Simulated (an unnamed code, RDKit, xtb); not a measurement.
# C3H9GeNO2: ranking a sample of isomers

A sample of isomers of C3H9GeNO2 is drawn. Aim: find which of them has the lowest free energy at 298.15 K, then its properties. The sample is small against all isomers, and the most stable one of this formula need not be in it.

The funnel: GFN2-xTB relaxations, single points with a density functional, relaxations at PBE0-D3(BJ)/def2-SVP, harmonic vibrations (at GFN2-xTB), and a last energy at a higher level. All values are calculated.

## Step 1: Drawing up candidates

Isomers were taken from a list of plausible structures; this is a sample, not all of them. That gives 4 candidates.

```tsv
label	SMILES	spin
c430	C[C@H](OC=O)[GeH2][NH2]	singlet
c671	C[O][GeH2][CH2]C(N)=O	singlet
c672	C[NH][GeH]1[O]CC[O]1	singlet
c982	CCO[C](=O)[GeH2][NH2]	singlet
```

Candidates are built by distance geometry, with a force field where one applies, in up to four conformers (letters a to d).

## Step 2: Cheap relaxation of all starts

All 13 starts are relaxed the same way. One of them, c671b (taken from a list of plausible isomers, embedded by distance geometry and UFF), in full:

File start.xyz:

```xyz
16
c671b
C     -1.022100    -1.275492    -1.962396
C      0.313427    -0.338527     1.509825
C      1.455302     0.046300     0.612924
Ge    -1.317199    -0.550482     0.539931
N      2.161960    -0.986891    -0.091448
O     -1.159989    -1.860789    -0.695606
O      1.675517     1.255404     0.389389
H     -0.912260    -2.087024    -2.680764
H     -0.105150    -0.632403    -2.006084
H     -1.917397    -0.732338    -2.214983
H     -2.428899    -0.942364     1.504916
H     -1.692148     0.772011    -0.151588
H      0.167965     0.461753     2.306883
H      0.532421    -1.322397     2.045631
H      1.933774    -1.996931     0.067733
H      2.885465    -0.704137    -0.745623
```

Started as:

```console
$ xtb start.xyz --gfn 2 --opt
```

The program printed, shortened:

```text
* xtb version 6.7.1
[...]
          :  # basis functions                  43          :
[...]
          :  # electrons                        42          :
[...]
          :  Hamiltonian                  GFN2-xTB          :
[...]
          :  net charge                          0          :
          :  unpaired electrons                  0          :
[...]
   *** convergence criteria satisfied after 13 iterations ***
[...]
   *** GEOMETRY OPTIMIZATION CONVERGED AFTER 46 ITERATIONS ***
[...]
   *** convergence criteria satisfied after 3 iterations ***
[...]
         ::                     SUMMARY                     ::
         :::::::::::::::::::::::::::::::::::::::::::::::::::::
         :: total energy             -24.003950843353 Eh    ::
         :: gradient norm              0.000704963778 Eh/a0 ::
         :: HOMO-LUMO gap              4.877503796448 eV    ::
         ::.................................................::
         :: SCC energy               -24.230754525064 Eh    ::
         :: -> isotropic ES            0.055111075337 Eh    ::
         :: -> anisotropic ES          0.003609255726 Eh    ::
         :: -> anisotropic XC          0.005218808245 Eh    ::
         :: -> dispersion             -0.010514968648 Eh    ::
         :: repulsion energy           0.226803681711 Eh    ::
         :: add. restraining           0.000000000000 Eh    ::
         :: total charge              -0.000000000000 e     ::
         :::::::::::::::::::::::::::::::::::::::::::::::::::::
[...]
        21        2.0000           -0.3961476             -10.7797 (HOMO)
        22                         -0.2169026              -5.9022 (LUMO)
[...]
     #   Z          covCN         q      C6AA      α(0)
     1   6          3.660     0.044    20.113     6.435
     2   6          3.711    -0.142    23.375     6.909
     3   6          2.804     0.289    22.103     7.702
     4  32          3.640     0.230   167.376    23.244
     5   7          2.638    -0.268    26.948     7.710
     6   8          1.630    -0.344    19.804     6.007
     7   8          0.865    -0.414    21.964     6.284
     8   1          0.924     0.032     2.554     2.499
     9   1          0.925     0.053     2.289     2.366
    10   1          0.924     0.038     2.482     2.464
    11   1          0.937    -0.013     3.288     2.835
    12   1          0.937     0.017     2.779     2.606
    13   1          0.925     0.051     2.313     2.378
    14   1          0.924     0.051     2.309     2.376
[...]
molecular dipole:
                 x           y           z       tot (Debye)
 q only:        1.052      -0.351       0.750
   full:        1.684      -0.591       0.803       4.974
molecular quadrupole (traceless):
[...]
          | TOTAL ENERGY              -24.003950843353 Eh   |
          | GRADIENT NORM               0.000704963778 Eh/α |
          | HOMO-LUMO GAP               4.877503796448 eV   |
           -------------------------------------------------
[...]
```

## Step 3: The minima found

13 of the 13 relaxations converged; 1 ended on a minimum already found. 12 distinct structures remain:

```tsv
label	start	SMILES after	spin	energy (kcal/mol)
c672c	drawn	C[NH][GeH]1[O]CC[O]1	singlet	0.0
c672a	drawn	C[NH][GeH]1[O]CC[O]1	singlet	0.3
c671b	drawn	C[O][GeH2][CH2]C(N)=O	singlet	11.7
c671d	drawn	C[O][GeH2][CH2]C(N)=O	singlet	12.6
c671c	drawn	C[O][GeH2][CH2]C(N)=O	singlet	12.8
c671a	drawn	C[O][GeH2][CH2]C(N)=O	singlet	13.6
c982d	drawn	CCO[C](=O)[GeH2][NH2]	singlet	18.8
c982c	drawn	CCO[C](=O)[GeH2][NH2]	singlet	18.8
c982a	drawn	CCO[C](=O)[GeH2][NH2]	singlet	19.1
c982b	drawn	CCO[C](=O)[GeH2][NH2]	singlet	19.6
c430a	drawn	C[C@H](OC=O)[GeH2][NH2]	singlet	23.7
c430b	drawn	C[C@H](OC=O)[GeH2][NH2]	singlet	25.1
```

## Step 4: Single points on the low minima

A choice of the minima (the low ones first, few conformers of a pattern, up to a cap) and the lowest that fell apart get a single point at r2SCAN-D4/def2-SVP on the tight-binding geometry, and one at HF/STO-3G for comparison. The lowest singlets are also tried as triplets at the same geometry (label ending in t). Within 30 kcal/mol but not screened, among others: c671c, c671a, c982a, c982b. The first, c672c:

File input.yaml:

```yaml
crystal:
  periodic: [false, false, false]
  atoms:
    - symbol: C
      position_ang: [1.313465, -2.623282, 0.146930]
    - symbol: C
      position_ang: [-0.039551, 2.494624, -0.205045]
    - symbol: C
      position_ang: [-1.168504, 1.987072, 0.716321]
    - symbol: Ge
      position_ang: [-0.075312, -0.152135, -0.381664]
    - symbol: "N"
      position_ang: [1.327948, -1.172525, 0.080935]
    - symbol: O
      position_ang: [0.418316, 1.433502, -1.012802]
    - symbol: O
      position_ang: [-0.977487, 0.618143, 0.970590]
    - symbol: H
      position_ang: [2.287874, -3.016166, -0.149075]
    - symbol: H
      position_ang: [1.067994, -2.999717, 1.144198]
    - symbol: H
      position_ang: [0.565386, -2.994217, -0.552855]
    - symbol: H
      position_ang: [1.984152, -0.770143, 0.736759]
    - symbol: H
      position_ang: [-0.930103, -0.913948, -1.358216]
    - symbol: H
      position_ang: [0.794804, 2.871868, 0.394883]
    - symbol: H
      position_ang: [-0.403478, 3.294793, -0.854124]
    - symbol: H
      position_ang: [-1.159242, 2.517026, 1.671646]
    - symbol: H
      position_ang: [-2.137948, 2.140274, 0.230107]
basis:
  gaussian: {orbitals: def2-SVP}
total_charge: 0
hamiltonian: {xc: r2scan, dispersion: d4}
scf: {lower_state_search: off}
```

Started as:

```console
$ dft run input.yaml --threads 4 --pin off --max-ram 7830MiB --events-out events.jsonl --progress --plain --runs-dir runs
```

The program printed, shortened:

```text
Warning: RAYON_NUM_THREADS=4 ignored (pool sized by the plan → 4); use --threads N
Functional definition: r2SCAN
  name "r2SCAN"
[...]
1805 factors; their error is unknown
[...]
mean field -65341.98166731 eV, -2401.2735358876 hartree, gradient 7.0e-6 eV, S^2 0.000000; 0 other end points of the search recorded, 0 dependent functions left out
reference -65341.98167981 eV, -2401.2735363471 hartree; 41, 41 occupied and 120, 120 virtual orbitals, 1805 factors
Total energy: -65342.07636647 eV, -2401.2770160177 hartree
Checks for a lower state left out: stability, starts, cluster_reference, orbital_swaps, neighbouring_geometries, increment
```

It took 2 s on 4 threads of Arm Neoverse V2, shared host; peak memory 0.23 GiB.

Relative energies in kcal/mol, each column from its lowest structure that stays in one piece:

```tsv
label	SMILES	spin	GFN2-xTB	HF/STO-3G	r2SCAN-D4/def2-SVP
c671d	C[O][GeH2][CH2]C(N)=O	singlet	12.6	45.0	0.0
c672a	C[NH][GeH]1[O]CC[O]1	singlet	0.3	0.3	0.5
c672c	C[NH][GeH]1[O]CC[O]1	singlet	0.0	0.0	1.2
c671b	C[O][GeH2][CH2]C(N)=O	singlet	11.7	46.5	2.6
c982c	CCO[C](=O)[GeH2][NH2]	singlet	18.8	33.9	10.2
c982d	CCO[C](=O)[GeH2][NH2]	singlet	18.8	34.3	10.5
c430a	C[C@H](OC=O)[GeH2][NH2]	singlet	23.7	40.7	12.9
c430b	C[C@H](OC=O)[GeH2][NH2]	singlet	25.1	40.8	13.2
c671dt	C[O][GeH2][CH2]C(N)=O	triplet	–	–	118.1
c672at	C[NH][GeH]1[O]CC[O]1	triplet	–	–	135.8
```

Measured from c671d, GFN2-xTB misplaces c672c by 14 kcal/mol against r2SCAN-D4/def2-SVP, so minima dropped on its energies alone could hide the lowest isomer.

## Step 5: Third filter: density-functional geometries

4 candidates are relaxed at PBE0-D3(BJ)/def2-SVP (chosen among the lowest in one piece, one conformer a pattern). The first, c671d:

File input.yaml:

```yaml
basis:
  gaussian:
    orbitals: def2-SVP
crystal:
  periodic: [false, false, false]
  atoms:
    - symbol: C
      position_ang: [2.969202, 1.740394, -0.164061]
    - symbol: C
      position_ang: [-0.277977, -1.032275, -0.350274]
    - symbol: C
      position_ang: [-0.165297, -1.133524, -1.846645]
    - symbol: Ge
      position_ang: [1.558544, -0.673630, 0.284872]
    - symbol: "N"
      position_ang: [-0.514837, -0.014302, -2.523016]
    - symbol: O
      position_ang: [1.802622, 0.966054, -0.342335]
    - symbol: O
      position_ang: [0.223295, -2.138832, -2.401538]
    - symbol: H
      position_ang: [2.809806, 2.685747, -0.685053]
    - symbol: H
      position_ang: [3.847979, 1.245864, -0.584163]
    - symbol: H
      position_ang: [3.155000, 1.942635, 0.893538]
    - symbol: H
      position_ang: [2.621194, -1.578129, -0.283276]
    - symbol: H
      position_ang: [1.690691, -0.631573, 1.799485]
    - symbol: H
      position_ang: [-0.956040, -0.240203, -0.038638]
    - symbol: H
      position_ang: [-0.620519, -1.985008, 0.047135]
    - symbol: H
      position_ang: [-0.611536, 0.859022, -2.034824]
    - symbol: H
      position_ang: [-0.315740, 0.020029, -3.510447]
hamiltonian:
  xc: {name: PBE0}
  dispersion: d3bj
scf:
  lower_state_search: off
relax:
  f_tol: 0.006
```

Started as:

```console
$ dft run input.yaml --threads 4 --pin off --max-ram 7830MiB --events-out events.jsonl --progress --plain --runs-dir runs
```

The program printed, shortened:

```text
Warning: RAYON_NUM_THREADS=4 ignored (pool sized by the plan → 4); use --threads N
[...]
Functional definition: PBE0
  name "PBE0"
[...]
1769 factors; integrals over basis functions are off by at most 4.2e-4 eV
[...]
mean field -65330.03015398 eV, -2400.8343258740 hartree, gradient 5.2e-6 eV, S^2 0.000000; 0 other end points of the search recorded, 0 dependent functions left out
[...]
reference -65330.03018532 eV, -2400.8343270255 hartree; 41, 41 occupied and 120, 120 virtual orbitals, 1769 factors
relax step   1: F+E_penalty+E_count = -65330.34788804 eV  Δ(F+E_penalty+E_count) = +0.000e0 eV  max|allowed force component| = 9.209e-1 eV/Å  Δτ_max = 0.0000 Å  (17 SCF iters, accepted)
[...]
relax step   6: F+E_penalty+E_count = -65330.49231420 eV  Δ(F+E_penalty+E_count) = -1.968e-2 eV  max|allowed force component| = 6.448e-1 eV/Å  Δτ_max = 0.1661 Å  (20 SCF iters, accepted)
[...]
Atom 7 at     2.659846     2.803783    -0.655299 Å, force    -0.000024     0.000478     0.000047 eV/Å
Atom 8 at     3.682435     1.342328    -0.694931 Å, force     0.000208    -0.000096    -0.000188 eV/Å
Atom 9 at     3.071493     1.970959     0.864645 Å, force     0.000197     0.000011     0.000506 eV/Å
Atom 10 at     2.689468    -1.435155    -0.366053 Å, force     0.000433     0.000162     0.000535 eV/Å
Atom 11 at     1.666018    -0.586397     1.799943 Å, force     0.000213    -0.000199    -0.000198 eV/Å
Atom 12 at    -0.936586    -0.438528     0.100269 Å, force    -0.000344     0.000249    -0.000384 eV/Å
Atom 13 at    -0.485266    -2.162740     0.028830 Å, force    -0.000201     0.000265    -0.000059 eV/Å
Atom 14 at     0.451707     0.723476    -1.944765 Å, force     0.000012     0.000107     0.000451 eV/Å
Atom 15 at    -0.087456     0.031318    -3.469077 Å, force    -0.000165    -0.000561    -0.001058 eV/Å
Dipole moment:     0.501915     0.545024     0.375217 e Å
Checks for a lower state left out: stability, starts, cluster_reference, orbital_swaps, neighbouring_geometries, increment
```

It took 50 s on 4 threads of Arm Neoverse V2, shared host; peak memory 0.47 GiB.

Energy change by step (eV): 0.0000, -0.0745, -0.0907, -0.1069, -0.1247, -0.1444, -0.1642, -0.1844, -0.1920, -0.1934, -0.1959, -0.1964, -0.1973, -0.1976, -0.1977, -0.1978, -0.1978, -0.1978, -0.1978, -0.1978.

After the run. Bond lengths: C2–C3 1.521 Å, C2–Ge4 1.946 Å, C3–N5 1.358 Å, C1–O6 1.400 Å, Ge4–O6 1.801 Å, C3–O7 1.213 Å, C1–H8 1.101 Å, C1–H9 1.107 Å, C1–H10 1.107 Å, Ge4–H11 1.542 Å, Ge4–H12 1.542 Å, C2–H13 1.102 Å, C2–H14 1.098 Å, N5–H15 1.018 Å, N5–H16 1.011 Å. Some angles: C2–C3–N5 114.3°, C2–C3–O7 122.2°, N5–C3–O7 123.5°, C3–C2–Ge4 114.0°, C2–Ge4–O6 101.7°, C1–O6–Ge4 120.8°, C3–C2–H13 109.6°, C3–C2–H14 108.0°, Ge4–C2–H13 106.0°, Ge4–C2–H14 110.8°.

## Step 6: The relaxed candidates

```tsv
label	spin	r2SCAN-D4/def2-SVP (kcal/mol)	PBE0-D3(BJ)/def2-SVP, relaxed (kcal/mol)	time
c671d	singlet	0.0	0.0	50 s
c672a	singlet	0.5	1.9	38 s
c982c	singlet	10.2	13.2	1.9 min
c430a	singlet	12.9	15.5	36 s
```

c671d: Bond lengths: C2–C3 1.521 Å, C2–Ge4 1.946 Å, C3–N5 1.358 Å, C1–O6 1.400 Å, Ge4–O6 1.801 Å, C3–O7 1.213 Å, C1–H8 1.101 Å, C1–H9 1.107 Å, C1–H10 1.107 Å, Ge4–H11 1.542 Å, Ge4–H12 1.542 Å, C2–H13 1.102 Å, C2–H14 1.098 Å, N5–H15 1.018 Å, N5–H16 1.011 Å. Some angles: C2–C3–N5 114.3°, C2–C3–O7 122.2°, N5–C3–O7 123.5°, C3–C2–Ge4 114.0°, C2–Ge4–O6 101.7°, C1–O6–Ge4 120.8°, C3–C2–H13 109.6°, C3–C2–H14 108.0°, Ge4–C2–H13 106.0°, Ge4–C2–H14 110.8°.

c672a: Bond lengths: C2–C3 1.533 Å, C1–N5 1.443 Å, Ge4–N5 1.791 Å, C2–O6 1.410 Å, Ge4–O6 1.792 Å, C3–O7 1.408 Å, Ge4–O7 1.795 Å, C1–H8 1.103 Å, C1–H9 1.100 Å, C1–H10 1.106 Å, N5–H11 1.013 Å, Ge4–H12 1.530 Å, C2–H13 1.108 Å, C2–H14 1.103 Å, C3–H15 1.103 Å, C3–H16 1.109 Å. Some angles: C2–C3–O7 108.5°, C3–C2–O6 108.8°, C1–N5–Ge4 124.2°, N5–Ge4–O6 113.3°, N5–Ge4–O7 112.9°, O6–Ge4–O7 92.3°, C2–O6–Ge4 109.5°, C3–O7–Ge4 108.7°, C2–C3–H15 111.0°, C2–C3–H16 109.8°.

c982c: Bond lengths: C1–C2 1.511 Å, C3–Ge4 2.001 Å, Ge4–N5 1.832 Å, C2–O6 1.434 Å, C3–O6 1.341 Å, C3–O7 1.203 Å, C1–H8 1.100 Å, C1–H9 1.099 Å, C1–H10 1.101 Å, C2–H11 1.099 Å, C2–H12 1.100 Å, Ge4–H13 1.535 Å, Ge4–H14 1.536 Å, N5–H15 1.017 Å, N5–H16 1.017 Å. Some angles: C1–C2–O6 111.6°, C3–Ge4–N5 116.0°, Ge4–C3–O6 112.4°, Ge4–C3–O7 123.6°, O6–C3–O7 124.0°, C2–O6–C3 117.1°, C1–C2–H11 111.5°, C1–C2–H12 110.9°, O6–C2–H11 104.8°, O6–C2–H12 108.8°.

c430a: Bond lengths: C1–C2 1.514 Å, C2–Ge4 1.982 Å, Ge4–N5 1.835 Å, C2–O6 1.444 Å, C3–O6 1.332 Å, C3–O7 1.197 Å, C1–H8 1.101 Å, C1–H9 1.101 Å, C1–H10 1.101 Å, C2–H11 1.102 Å, C3–H12 1.111 Å, Ge4–H13 1.541 Å, Ge4–H14 1.538 Å, N5–H15 1.017 Å, N5–H16 1.016 Å. Some angles: C1–C2–Ge4 113.5°, C1–C2–O6 110.0°, Ge4–C2–O6 104.8°, C2–Ge4–N5 112.9°, C2–O6–C3 117.3°, O6–C3–O7 126.1°, C1–C2–H11 110.0°, Ge4–C2–H11 110.2°, O6–C2–H11 108.1°, C2–C1–H8 110.9°.

## Step 7: Harmonic analysis of the finalists

The lowest few in one piece go on as finalists (c430a drops out). In this search the thermal terms come from GFN2-xTB at its own nearest minimum. The first, c671d:

File start.xyz:

```xyz
16
c671d
C      2.811426     1.812685    -0.199223
C     -0.232319    -1.161471    -0.343385
C     -0.392303    -1.168454    -1.855653
Ge     1.537761    -0.625812     0.263642
N     -0.041623    -0.003575    -2.459357
O      1.638544     1.063269    -0.352565
O     -0.816758    -2.133417    -2.456263
H      2.659846     2.803783    -0.655299
H      3.682435     1.342328    -0.694931
H      3.071493     1.970959     0.864645
H      2.689468    -1.435155    -0.366053
H      1.666018    -0.586397     1.799943
H     -0.936586    -0.438528     0.100269
H     -0.485266    -2.162740     0.028830
H      0.451707     0.723476    -1.944765
H     -0.087456     0.031318    -3.469077
```

Started as:

```console
$ xtb start.xyz --gfn 2 --ohess tight
```

The program printed, shortened:

```text
* xtb version 6.7.1
[...]
          :  # basis functions                  43          :
[...]
          :  # electrons                        42          :
[...]
          :  Hamiltonian                  GFN2-xTB          :
[...]
          :  net charge                          0          :
          :  unpaired electrons                  0          :
[...]
   *** convergence criteria satisfied after 13 iterations ***
[...]
   *** GEOMETRY OPTIMIZATION CONVERGED AFTER 33 ITERATIONS ***
[...]
   *** convergence criteria satisfied after 3 iterations ***
[...]
         ::                     SUMMARY                     ::
         :::::::::::::::::::::::::::::::::::::::::::::::::::::
         :: total energy             -24.002681566862 Eh    ::
         :: gradient norm              0.000295313081 Eh/a0 ::
         :: HOMO-LUMO gap              5.030791754204 eV    ::
         ::.................................................::
         :: SCC energy               -24.228137993738 Eh    ::
         :: -> isotropic ES            0.057766437875 Eh    ::
         :: -> anisotropic ES          0.002170451231 Eh    ::
         :: -> anisotropic XC          0.004714197755 Eh    ::
         :: -> dispersion             -0.010203989510 Eh    ::
         :: repulsion energy           0.225456426876 Eh    ::
         :: add. restraining           0.000000000000 Eh    ::
         :: total charge              -0.000000000000 e     ::
         :::::::::::::::::::::::::::::::::::::::::::::::::::::
[...]
        21        2.0000           -0.3924811             -10.6800 (HOMO)
        22                         -0.2076031              -5.6492 (LUMO)
[...]
molecular dipole:
                 x           y           z       tot (Debye)
 q only:        0.373       1.145       0.661
   full:        0.422       1.443       0.626       4.140
molecular quadrupole (traceless):
[...]
          | TOTAL ENERGY              -24.002681566894 Eh   |
          | TOTAL ENTHALPY            -23.875035427757 Eh   |
          | TOTAL FREE ENERGY         -23.923122228873 Eh   |
          | GRADIENT NORM               0.000295211742 Eh/α |
[...]
```

## Step 8: Zero-point energy and free-energy terms

As xtb prints them, at 298.15 K, with its own treatment of low modes:

```tsv
label	SMILES	spin	lowest mode (cm⁻¹)	zero-point (kcal/mol)	G − E (kcal/mol)
c671d	C[O][GeH2][CH2]C(N)=O	singlet	24	72.9	49.9
c672a	C[NH][GeH]1[O]CC[O]1	singlet	65	76.2	54.4
c982c	CCO[C](=O)[GeH2][NH2]	singlet	29i	73.4	51.2
```

c982c keeps an imaginary mode, a small one that points to a nearly free motion; the harmonic terms are rough for it.

## Step 9: Last filter: a higher level

Single points at CCSD(T)/def2-SVP + MP2/def2-TZVPP - MP2/def2-SVP on the refined geometries decide the order.

c671d, CCSD(T)/def2-SVP:

File input.yaml:

```yaml
basis:
  gaussian:
    orbitals: def2-SVP
crystal:
  periodic: [false, false, false]
  atoms:
    - symbol: C
      position_ang: [2.811426, 1.812685, -0.199223]
    - symbol: C
      position_ang: [-0.232319, -1.161471, -0.343385]
    - symbol: C
      position_ang: [-0.392303, -1.168454, -1.855653]
    - symbol: Ge
      position_ang: [1.537761, -0.625812, 0.263642]
    - symbol: N
      position_ang: [-0.041623, -0.003575, -2.459357]
    - symbol: O
      position_ang: [1.638544, 1.063269, -0.352565]
    - symbol: O
      position_ang: [-0.816758, -2.133417, -2.456263]
    - symbol: H
      position_ang: [2.659846, 2.803783, -0.655299]
    - symbol: H
      position_ang: [3.682435, 1.342328, -0.694931]
    - symbol: H
      position_ang: [3.071493, 1.970959, 0.864645]
    - symbol: H
      position_ang: [2.689468, -1.435155, -0.366053]
    - symbol: H
      position_ang: [1.666018, -0.586397, 1.799943]
    - symbol: H
      position_ang: [-0.936586, -0.438528, 0.100269]
    - symbol: H
      position_ang: [-0.485266, -2.162740, 0.028830]
    - symbol: H
      position_ang: [0.451707, 0.723476, -1.944765]
    - symbol: H
      position_ang: [-0.087456, 0.031318, -3.469077]
magnetization:
  spin_polarized: false
total_charge: 0
correlation:
  method: ccsd_t
  frozen_orbitals: {"N": 1, Ge: 9, H: 0, C: 1, O: 1}
```

Started as:

```console
$ dft run input.yaml --threads 4 --pin off --max-ram 7830MiB --events-out events.jsonl --progress --plain --runs-dir runs
```

The program printed, shortened:

```text
Warning: RAYON_NUM_THREADS=4 ignored (pool sized by the plan → 4); use --threads N
Functional definition: HF
  name "HF"
[...]
1617 factors; integrals over basis functions are off by at most 1.3e-3 eV
[...]
mean field -65250.40624047 eV, -2397.9082010236 hartree, gradient 8.7e-6 eV, S^2 0.000000; 0 other end points of the search recorded, 0 dependent functions left out
15 core orbitals not correlated: weight in the atoms' cores, before any rotation towards them, 1.000 or more for the frozen orbitals, at most 0.000 for the correlated occupied ones
reference -65250.40624047 eV, -2397.9082010236 hartree; 26, 26 occupied and 120, 120 virtual orbitals, 1617 factors
second order -32.05656431 eV of doubles, -0.00000000 eV of singles
cycle   1  -32.26577167 eV  change   -2.1e-1 eV  update   1.4e-1
[...]
cycle   9  -33.37205606 eV  change   -1.8e-5 eV  update   3.3e-5
perturbative correction -1.01129951 eV, -0.0371645715 hartree
Total energy: -65284.78959604 eV, -2399.1717660347 hartree
```

Wall time 53 s (4 threads of Arm Neoverse V2, shared host); peak memory 1.8 GiB.

[end of part 1 of 2]
